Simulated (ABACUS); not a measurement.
# NiMoIrPdW (P3m1) in ABACUS: single point with PBE

Aim: the single point of NiMoIrPdW with PBE.

Program: ABACUS 3.10.1. These are calculated values, not measurements. Logs are shortened: lines on timing, memory, paths and dates and some standing lists are left out, and cuts for length are marked.

## Step 1: The structure

It takes space group P3m1 (No. 156, trigonal). The conventional cell has a = 2.770 Å, b = 2.770 Å, c = 21.881 Å, α = 90.00°, β = 90.00°, γ = 120.00°. Around Ir (site symmetry 3m) lie 3 Mo at 2.76 Å and 6 Ir at 2.77 Å and 3 W at 2.77 Å. Around Ir (site symmetry 3m) lie 3 Ni at 2.62 Å and 3 Mo at 2.66 Å and 6 Ir at 2.77 Å. W (site symmetry 3m) has 3 Ni at 2.57 Å and 6 W at 2.77 Å and 3 Ir at 2.77 Å as nearest neighbours. W (site symmetry 3m) is surrounded by 6 W at 2.77 Å and 6 Pd at 2.79 to 2.80 Å. Pd (site symmetry 3m) is surrounded by 6 Pd at 2.77 Å and 3 W at 2.79 Å and 3 Mo at 2.80 Å. Around Pd (site symmetry 3m) lie 6 Pd at 2.77 Å and 3 W at 2.80 Å and 3 Mo at 2.82 Å. Around Mo (site symmetry 3m) lie 3 Ir at 2.76 Å and 6 Mo at 2.77 Å and 3 Pd at 2.80 Å. Mo (site symmetry 3m) has 3 Ir at 2.66 Å and 6 Mo at 2.77 Å and 3 Pd at 2.82 Å as nearest neighbours.

The cell was built by a generator and needn't be a form met in nature.

## Step 2: Single point, PBE, collinear spin, ferromagnetic start

Input file run_abacus.py:

```python
"""ABACUS run from a structure file: ASE reads it, the script writes STRU, KPT and INPUT."""
import re
import subprocess
import spglib
from ase import Atoms
from ase.io import read
from ase.units import Bohr

atoms = read("NiMoIrPdW.cif")
cell, frac, numbers = spglib.standardize_cell((atoms.cell[:], atoms.get_scaled_positions(), atoms.numbers), to_primitive=True, symprec=1e-4)
atoms = Atoms(numbers=numbers, cell=cell, scaled_positions=frac, pbc=True)  # the primitive cell
atoms = atoms[(-atoms.numbers).argsort(kind="stable")]  # ABACUS lists atoms element by element
pseudo = {'Ir': '77_Ir_17_2.5_2.6_pbe_n_v1.0.upf', 'W': '74_W_14_2.3_2.5_pbe_n_v1.0.upf', 'Pd': '46_Pd_18_1.9_2.2_pbe_n_v1.0.upf', 'Mo': '42_Mo_14_2.0_2.6_pbe_n_v1.0.upf', 'Ni': '28_Ni_18_1.7_2.2_pbe_n_v1.0.upf'}
orbital = {'Ir': 'Ir_confined-atom_7au_2s1p1d.orb', 'W': 'W_confined-atom_7au_2s1p1d.orb', 'Pd': 'Pd_confined-atom_7au_1s1p1d.orb', 'Mo': 'Mo_confined-atom_7au_2s1p1d.orb', 'Ni': 'Ni_confined-atom_7au_2s1p1d.orb'}
magmoms = [0.6, 0.6, 0.0, 0.0, 0.0, 0.0, 1.0, 1.0, 1.0, 1.0]
kmesh = [8, 8, 1]
params = {
    'suffix': 'NiMoIrPdW',
    'calculation': 'scf',
    'basis_type': 'lcao',
    'pseudo_dir': './',
    'orbital_dir': './',
    'symmetry': 1,
    'dft_functional': 'pbe',
    'ecutwfc': 100,
    'pseudo_rcut': 7,
    'nspin': 2,
    'nbands': 98,
    'ks_solver': 'genelpa',
    'smearing_method': 'fd',
    'smearing_sigma': 0.00367493,
    'scf_thr': 1e-07,
    'scf_nmax': 100,
    'mixing_type': 'broyden',
    'mixing_beta': 0.4,
    'cal_force': 1,
    'cal_stress': 1,
    'out_mul': 1,
    'out_chg': 1,
    'out_pot': 2,
    'out_elf': 1,
}

symbols = atoms.get_chemical_symbols()
elements = list(dict.fromkeys(symbols))
lines = ["ATOMIC_SPECIES"] + [f"{e} {atoms.get_masses()[symbols.index(e)]:.4f} {pseudo[e]}" for e in elements]
if orbital:
    lines += ["", "NUMERICAL_ORBITAL"] + [orbital[e] for e in elements]
lines += ["", "LATTICE_CONSTANT", f"{1 / Bohr:.10f}", "", "LATTICE_VECTORS"]
lines += [" ".join(f"{x:.10f}" for x in v) for v in atoms.cell]
lines += ["", "ATOMIC_POSITIONS", "Direct"]
for e in elements:
    lines += ["", e, "0.0", str(symbols.count(e))]
    for i, p in enumerate(atoms.get_scaled_positions(wrap=False)):
        if symbols[i] == e:
            mag = "" if magmoms is None else " mag " + " ".join(str(x) for x in (magmoms[i] if isinstance(magmoms[i], list) else [magmoms[i]]))
            lines.append(" ".join(f"{x:.10f}" for x in p) + " 1 1 1" + mag)
open("STRU", "w").write("\n".join(lines) + "\n")
open("KPT", "w").write("K_POINTS\n0\nGamma\n%d %d %d 0 0 0\n" % tuple(kmesh))
open("INPUT", "w").write("INPUT_PARAMETERS\n" + "".join(f"{k:<20s}{v}\n" for k, v in params.items()))

done = subprocess.run(['mpirun', '-np', '4', 'abacus'])
if done.returncode:
    raise SystemExit(done.returncode)
log = open("OUT.NiMoIrPdW/running_scf.log").read()
print("final energy (eV):", re.findall(r"FINAL_ETOT_IS (\S+)", log))
```

Input file NiMoIrPdW.cif:

```cif
data_NiMoIrPdW
_cell_length_a 2.77045622
_cell_length_b 2.77045622
_cell_length_c 21.88122000
_cell_angle_alpha 90.00000000
_cell_angle_beta 90.00000000
_cell_angle_gamma 120.00000000
_space_group_name_H-M_alt 'P3m1'
_space_group_name_Hall 'P 3 -2"'
_space_group_IT_number 156
loop_
_space_group_symop_operation_xyz
'x,y,z'
'-y,x-y,z'
'-x+y,-x,z'
'-y,-x,z'
'-x+y,y,z'
'x,x-y,z'
loop_
_atom_site_label
_atom_site_type_symbol
_atom_site_symmetry_multiplicity
_atom_site_Wyckoff_symbol
_atom_site_fract_x
_atom_site_fract_y
_atom_site_fract_z
_atom_site_occupancy
Ni1 Ni 1 b 0.3333333333 0.6666666667 0.0443300000 1
Ni2 Ni 1 c 0.6666666667 0.3333333333 0.9556200000 1
Mo1 Mo 1 c 0.6666666667 0.3333333333 0.3427000000 1
Mo2 Mo 1 c 0.6666666667 0.3333333333 0.7632000000 1
Pd1 Pd 1 b 0.3333333333 0.6666666667 0.4476800000 1
Pd2 Pd 1 b 0.3333333333 0.6666666667 0.6572300000 1
Ir1 Ir 1 b 0.3333333333 0.6666666667 0.2398800000 1
Ir2 Ir 1 b 0.3333333333 0.6666666667 0.8605000000 1
W1 W 1 c 0.6666666667 0.3333333333 0.1364600000 1
W2 W 1 c 0.6666666667 0.3333333333 0.5524000000 1
```

Potentials or basis: SPMS ONCV 1.0 PBE, SZ LCAO (the cutoffs set its grid).

On the command line:

```console
$ OMP_NUM_THREADS=1 python run_abacus.py > log
```

running log:

```text
ABACUS v3.10.1

               Atomic-orbital Based Ab-initio Computation at UStc

 ------------------------------------------------------------------------------------

 READING GENERAL INFORMATION
                           global_out_dir = OUT.NiMoIrPdW/
                           global_in_card = INPUT
                               pseudo_dir = ./
                              orbital_dir = ./
                                    DSIZE = 4
                                    GSIZE = 1

 READING UNITCELL INFORMATION
                                    ntype = 5
                  lattice constant (Bohr) = 1.88973
              lattice constant (Angstrom) = 1

 READING ATOM TYPE 1
                               atom label = Ir
                      L=0, number of zeta = 2
                      L=1, number of zeta = 1
                      L=2, number of zeta = 1
             number of atom for this type = 2
               magnetization of element 1 = 0.6

 READING ATOM TYPE 2
                               atom label = W
                      L=0, number of zeta = 2
                      L=1, number of zeta = 1
                      L=2, number of zeta = 1
             number of atom for this type = 2
               magnetization of element 2 = 0

 READING ATOM TYPE 3
                               atom label = Pd
                      L=0, number of zeta = 1
                      L=1, number of zeta = 1
                      L=2, number of zeta = 1
             number of atom for this type = 2
               magnetization of element 3 = 0

 READING ATOM TYPE 4
                               atom label = Mo
                      L=0, number of zeta = 2
                      L=1, number of zeta = 1
                      L=2, number of zeta = 1
             number of atom for this type = 2
               magnetization of element 4 = 1

 READING ATOM TYPE 5
                               atom label = Ni
                      L=0, number of zeta = 2
                      L=1, number of zeta = 1
                      L=2, number of zeta = 1
             number of atom for this type = 2
               magnetization of element 5 = 1

                        TOTAL ATOM NUMBER = 10
DIRECT COORDINATES
    atom                   x                   y                   z     mag                  vx                  vy                  vz
taud_Ir1            0.3333333333        0.6666666667        0.2398800000  0.6000        0.0000000000        0.0000000000        0.0000000000
taud_Ir2            0.3333333333        0.6666666667        0.8605000000  0.6000        0.0000000000        0.0000000000        0.0000000000
taud_W1            0.6666666667        0.3333333333        0.1364600000  0.0000        0.0000000000        0.0000000000        0.0000000000
taud_W2            0.6666666667        0.3333333333        0.5524000000  0.0000        0.0000000000        0.0000000000        0.0000000000
taud_Pd1            0.3333333333        0.6666666667        0.4476800000  0.0000        0.0000000000        0.0000000000        0.0000000000
taud_Pd2            0.3333333333        0.6666666667        0.6572300000  0.0000        0.0000000000        0.0000000000        0.0000000000
taud_Mo1            0.6666666667        0.3333333333        0.3427000000  1.0000        0.0000000000        0.0000000000        0.0000000000
taud_Mo2            0.6666666667        0.3333333333        0.7632000000  1.0000        0.0000000000        0.0000000000        0.0000000000
taud_Ni1            0.3333333333        0.6666666667        0.0443300000  1.0000        0.0000000000        0.0000000000        0.0000000000
taud_Ni2            0.6666666667        0.3333333333        0.9556200000  1.0000        0.0000000000        0.0000000000        0.0000000000

                          Volume (Bohr^3) = 981.525
                             Volume (A^3) = 145.447

 Lattice vectors: (Cartesian coordinate: in unit of a_0)
             +2.77046                  +0                  +0
             -1.38523            +2.39929                  +0
                   +0                  +0            +21.8812
 Reciprocal vectors: (Cartesian coordinate: in unit of 2 pi/a_0)
            +0.360951           +0.208395                  -0
                   -0           +0.416791                  -0
                   +0                  -0          +0.0457013
 The esolver type has been set to : ksdft_lcao

                PAO radial cut off (Bohr) = 7

 Read in pseudopotential file is 77_Ir_17_2.5_2.6_pbe_n_v1.0.upf
[... 244 lines left out ...]
        3             61           5845
        4             60           5828
 --------------- sum -------------------
        4            241          23331

 SET NONLOCAL PSEUDOPOTENTIAL PROJECTORS
 SET NONLOCAL PSEUDOPOTENTIAL PROJECTORS
 SET NONLOCAL PSEUDOPOTENTIAL PROJECTORS
 SET NONLOCAL PSEUDOPOTENTIAL PROJECTORS
 SET NONLOCAL PSEUDOPOTENTIAL PROJECTORS
 max number of nonlocal projetors among all species is 8

 -------------------------------------------
 SELF-CONSISTENT
 -------------------------------------------

 SETUP SEARCHING RADIUS FOR PROGRAM TO SEARCH ADJACENT ATOMS
                  longest orb rcut (Bohr) = 7
   longest nonlocal projector rcut (Bohr) = 2.62
                     search radius (Bohr) = 19.2
              searching radius is (Bohr)) = 19.2
         searching radius unit is (Bohr)) = 1.89
                         PeriodicBoundary = 1
                        Radius(unit:lat0) = 10.2
                                   glayer = [ 6, 6, 2 ]
                             glayer_minus = [ 5, 5, 1 ]

Find the coordinate range of the input atom(unit:lat0).
                                  min_tau = [ -20.8, -11.2, -20.9 ]
                                  max_tau = [ 22.2, 13.6, 42.8 ]
                                BoxNumber = [ 11, 11, 3 ]

 SETUP EXTENDED REAL SPACE GRID FOR GRID INTEGRATION
                          real space grid = [ 36, 36, 270 ]
                 big cell numbers in grid = [ 9, 9, 135 ]
             meshcell numbers in big cell = [ 4, 4, 2 ]
                        extended fft grid = [ 14, 14, 23 ]
                dimension of extened grid = [ 38, 38, 182 ]
                            UnitCellTotal = 75
              Atom number in sub-FFT-grid = 6
    Local orbitals number in sub-FFT-grid = 60
                                ParaV.nnr = 58813
                                 init_chg = atomic

 LCAO ALGORITHM --------------- ION=   1  ELEC=   1--------------------------------
          total magnetism (Bohr mag/cell) = 0.672008
       absolute magnetism (Bohr mag/cell) = 0.935808
                        nelec for spin up = 81.336
                      nelec for spin down = 80.664
[... 661 lines left out ...]
 Density error is 4.60548346993e-08
----------------------------------------------------------
     Energy           Rydberg                 eV
----------------------------------------------------------
 E_KohnSham     -2191.6094372872     -29818.3761376792
 E_KS(sigma->0) -2191.6063477391     -29818.3341022215
 E_Harris       -2191.6093666358     -29818.3751764174
 E_band         -68.2052912727       -927.9805950589
 E_one_elec     -838.1191340051      -11403.1958252954
 E_Hartree      537.7256610549       7316.1329511632
 E_xc           -345.4847850512      -4700.5616490017
 E_Ewald        -1545.7250001896     -21030.6675436299
 E_entropy(-TS) -0.0061790961        -0.0840709154
 E_descf        0.0000000000         0.0000000000
 E_exx          0.0000000000         0.0000000000
 E_Fermi        1.7430026460         23.7147676140
----------------------------------------------------------

 charge density convergence is achieved
 final etot is -29818.376138 eV
 EFERMI = 23.714767614 eV
The vacuum level is 18.818072196 eV

 STATE ENERGY(eV) AND OCCUPATIONS    NSPIN == 2
SPIN UP :
 1/10 kpoint (Cartesian) = 0.0000 0.0000 0.0000 (4149 pws)
       1       -77.6568      0.0156250
       2       -77.1775      0.0156250
       3       -67.7875      0.0156250
       4       -67.7237      0.0156250
       5       -62.1807      0.0156250
       6       -62.1329      0.0156250
[... 590 lines left out ...]
      97        27.4017    8.86152e-34
      98        29.8971    1.87284e-55

[... levels at 14 further k points ...]

-------------------------------------------------
 Total Magnetism (uB)
-------------------------------------------------
                        Ir1        -0.0000001071
                        Ir2        -0.0000004196
                         W1         0.0000001437
                         W2        -0.0000000465
                        Pd1        -0.0000000014
                        Pd2        -0.0000000043
                        Mo1        -0.0000001016
                        Mo2         0.0000002456
                        Ni1        -0.0000007501
                        Ni2        -0.0000033899
-------------------------------------------------

 correction force for each atom along direction 1 is -0.00636288
 correction force for each atom along direction 2 is -0.000308867
 correction force for each atom along direction 3 is 1.23103e-06
------------------------------------------------------------------------------------------
 TOTAL-FORCE (eV/Angstrom)
------------------------------------------------------------------------------------------
                       Ir1         0.0000000000         0.0000000000         0.0732703460
                       Ir2         0.0000000000         0.0000000000        -0.8373355131
                        W1         0.0000000000         0.0000000000         0.4095249216
                        W2         0.0000000000         0.0000000000         0.0400706406
                       Pd1         0.0000000000         0.0000000000        -0.3489132438
                       Pd2         0.0000000000         0.0000000000         0.4874843659
                       Mo1         0.0000000000         0.0000000000        -0.0538227061
                       Mo2         0.0000000000         0.0000000000        -0.3784348066
                       Ni1         0.0000000000         0.0000000000         0.7464367691
                       Ni2         0.0000000000         0.0000000000        -0.1382807735
------------------------------------------------------------------------------------------

----------------------------------------------------------------
 TOTAL-STRESS (KBAR)
----------------------------------------------------------------
       114.6814344939         0.0000000000         0.0000000000
         0.0000000000       114.6814344932         0.0000000000
         0.0000000000         0.0000000000        23.6096609464
----------------------------------------------------------------
 TOTAL-PRESSURE: 84.324177 KBAR

 --------------------------------------------
 !FINAL_ETOT_IS -29818.3761376791662769 eV
 --------------------------------------------
```

Wall time 1.7 min (4 MPI ranks of Intel Xeon Platinum 8375C at 2.90GHz (Ice Lake), shared host); peak memory 0.72 GiB.

The run converged, but some of its settings lie outside the range that counts as converged, so its numbers aren't taken as properties of the crystal.

Results:

- Free energy: -29818.3761 eV
- Pressure: 8.4 GPa
- Largest force: 0.837 eV/Å
- Band gap on the k mesh: none (metal or under the smearing width)
- Net moment: 0.00 μB per cell
- Absolute moment: 0.00 μB per cell
- Mulliken charges: Ir +0.11, -0.00; W -0.10, -0.39; Pd +0.41; Mo -0.30, -0.26; Ni +0.09, +0.04 e

Caveat: the atomic orbitals were generated for these runs and aren't a published set; Mulliken charges move with the basis; the basis of atomic orbitals isn't converged, which shifts pressures, moduli and gaps.
